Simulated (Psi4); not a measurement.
# PBE0/def2-SVP (sweep point 3) run of ZnHBr (SMILES [ZnH][Br])

What is the vertical ionisation energy of ZnHBr at PBE0/def2-SVP (sweep point 3)? 

Program for the calculation: Psi4 1.11.

5 further runs of the same task are left out: 1 that didn't finish, 4 set aside as unsound or not needed.

**1. The system as given**

ZnHBr has 3 atoms, charge 0, and is taken as a singlet. As SMILES, `[ZnH][Br]`. The coordinates come from a PBE0-D4/def2-TZVP relaxation.

Bond lengths: Zn1–Br2 2.242 Å, Zn1–H3 1.524 Å. Angles: Br2–Zn1–H3 180.0°.

**2. A single-point energy at PBE0/def2-SVP (sweep point 3)**

The input, job.dat:

```
memory 1600 MB

molecule {
  0 1
  Zn    -0.193800    -0.111300    -0.118200
  Br     1.589400     0.729900     0.948500
  H     -1.406500    -0.683300    -0.843500
  units angstrom
  symmetry c1
}

set {
  basis                def2-SVP
  reference            rks
  puream               true
  scf_type             pk
  dft_radial_points    99
  dft_spherical_points 590
  d_convergence        0.0001
  e_convergence        0.0001
}

e_tot = energy('pbe0')
print_variables()
```

Launch:

```console
$ psi4 job.dat job.out -n 1
```

job.out, shortened:

```text
[...]
  Running in c1 symmetry.
[...]
  Nuclear repulsion =  263.194240811802160
[...]
  Multiplicity = 1
[...]
  Nalpha       = 33
  Nbeta        = 33
[...]
    Number of basis functions: 68
[...]
   @RKS iter   1: -4351.08914576569077   -2.68020e+00   3.72341e-02 ADIIS/DIIS
[...]
   @RKS iter   8: -4353.07822720306194   -2.88954e-05   7.19473e-05 DIIS
[...]
    Orbital Energies [Eh]
    ---------------------
    Doubly Occupied:
       1A   -483.168625     2A   -347.644238     3A    -62.602637
       4A    -56.391274     5A    -56.389635     6A    -56.389635
       7A    -42.394834     8A    -37.349491     9A    -37.349491
      10A    -37.348089    11A     -8.748236    12A     -6.558886
      13A     -6.552242    14A     -6.552242    15A     -4.919936
      16A     -3.296834    17A     -3.296834    18A     -3.294964
      19A     -2.645143    20A     -2.643115    21A     -2.643115
      22A     -2.637836    23A     -2.637835    24A     -0.765793
      25A     -0.557577    26A     -0.548013    27A     -0.548013
      28A     -0.547547    29A     -0.547547    30A     -0.375167
      31A     -0.326920    32A     -0.296988    33A     -0.296988
[...]
  @RKS Final Energy: -4353.07822720306194
   => Energetics <=
    Nuclear Repulsion Energy =            263.1942408118021604
    One-Electron Energy =               -6590.4938578167375454
    Two-Electron Energy =                2096.6863792379526785
    DFT Exchange-Correlation Energy =    -122.4649894360792786
    Empirical Dispersion Energy =           0.0000000000000000
    VV10 Nonlocal Energy =                  0.0000000000000000
    Total Energy =                      -4353.0782272030619424
[...]
 Multipole Moments:
 ------------------------------------------------------------------------------------
     Multipole            Electronic (a.u.)      Nuclear  (a.u.)        Total (a.u.)
 ------------------------------------------------------------------------------------
 L = 1.  Multiply by 2.5417464519 to convert [e a0] to [Debye]
 Dipole X            :         -0.0001050            0.0000684           -0.0000366
 Dipole Y            :         -0.0001549            0.0001010           -0.0000539
 Dipole Z            :          5.9625880           -6.6630711           -0.7004831
 Magnitude           :                                                    0.7004831
[...]
```

It took 6.6 s on 1 thread of Intel Xeon Platinum 8259CL at 2.50GHz (Skylake/Cascade Lake), shared host; peak memory 0.49 GiB.

**3. The doublet cation at the same level**

The input, input.in:

```
memory 1600 MB

molecule mol {
  1 2
  Zn    -0.193800    -0.111300    -0.118200
  Br     1.589400     0.729900     0.948500
  H     -1.406500    -0.683300    -0.843500
  symmetry c1
}

set basis def2-SVP
set reference uks
set puream true
set scf_type pk
set dft_radial_points 99
set dft_spherical_points 590
set d_convergence 0.0001
set e_convergence 0.0001
set maxiter 150

e = energy('pbe0')
```

Launch:

```console
$ psi4 input.in input.out -n 1
```

input.out, shortened:

```text
[...]
  Running in c1 symmetry.
[...]
  Nuclear repulsion =  263.194240811802160
[...]
  Multiplicity = 2
[...]
  Nalpha       = 33
  Nbeta        = 32
[...]
    Number of basis functions: 68
[...]
   @UKS iter   1: -4350.71583862457464   -2.30690e+00   3.67877e-02 DIIS/ADIIS
[...]
   @UKS iter   9: -4352.68014805622079   -8.95866e-05   4.68396e-05 DIIS
[...]
   @S^2 Observed:                7.524103296E-01
[...]
    Orbital Energies [Eh]
    ---------------------
    Alpha Occupied:
       1A   -483.527894     2A   -347.878857     3A    -62.961052
       4A    -56.753955     5A    -56.747528     6A    -56.746061
       7A    -42.629391     8A    -37.584278     9A    -37.583244
      10A    -37.583046    11A     -9.108481    12A     -6.928569
      13A     -6.911181    14A     -6.905036    15A     -5.155244
      16A     -3.532107    17A     -3.531780    18A     -3.530014
      19A     -3.011811    20A     -3.008823    21A     -3.003923
      22A     -2.991567    23A     -2.991338    24A     -1.119713
      25A     -0.799789    26A     -0.787105    27A     -0.783792
      28A     -0.780475    29A     -0.780463    30A     -0.663213
      31A     -0.662665    32A     -0.612266    33A     -0.535614
[...]
  @UKS Final Energy: -4352.68014805622079
   => Energetics <=
    Nuclear Repulsion Energy =            263.1942408118021604
    One-Electron Energy =               -6570.8528072965718820
    Two-Electron Energy =                2077.2031696923522759
    DFT Exchange-Correlation Energy =    -122.2247512638029860
    Empirical Dispersion Energy =           0.0000000000000000
    VV10 Nonlocal Energy =                  0.0000000000000000
    Total Energy =                      -4352.6801480562207871
[...]
 Multipole Moments:
 ------------------------------------------------------------------------------------
     Multipole            Electronic (a.u.)      Nuclear  (a.u.)        Total (a.u.)
 ------------------------------------------------------------------------------------
 L = 1.  Multiply by 2.5417464519 to convert [e a0] to [Debye]
 Dipole X            :         -0.0002329            0.0000684           -0.0001644
 Dipole Y            :         -0.0002600            0.0001010           -0.0001591
 Dipole Z            :          6.7156597           -6.6630711            0.0525886
 Magnitude           :                                                    0.0525891
[...]
```

Run time: 9 s. Hardware: 1 thread of Intel Xeon Platinum 8259CL at 2.50GHz (Skylake/Cascade Lake), shared host; peak memory 0.48 GiB.

**4. Outcome**

Level: PBE0/def2-SVP (sweep point 3).

| quantity | value |
| --- | --- |
| singlet ZnHBr: total energy | -4353.07823 Eh |
| singlet ZnHBr: dipole moment | 1.78 D |
| singlet ZnHBr: HOMO energy | -8.08 eV |
| singlet ZnHBr: LUMO energy | -0.26 eV |
| singlet ZnHBr: HOMO–LUMO gap | 7.82 eV |
| doublet cation: total energy | -4352.68015 Eh |
| doublet cation: HOMO energy (highest over α and β) | -14.55 eV |
| doublet cation: LUMO energy (lowest over α and β) | -13.53 eV |
| doublet cation: ⟨S²⟩ | 0.752 |
| vertical ionisation energy (to the doublet cation) | 10.832 eV |

What this shows: The vertical ionisation energy comes to 10.83 eV (250 kcal/mol). −ε(HOMO) before ionisation, 8.08 eV, is 2.75 eV below this ionisation energy.
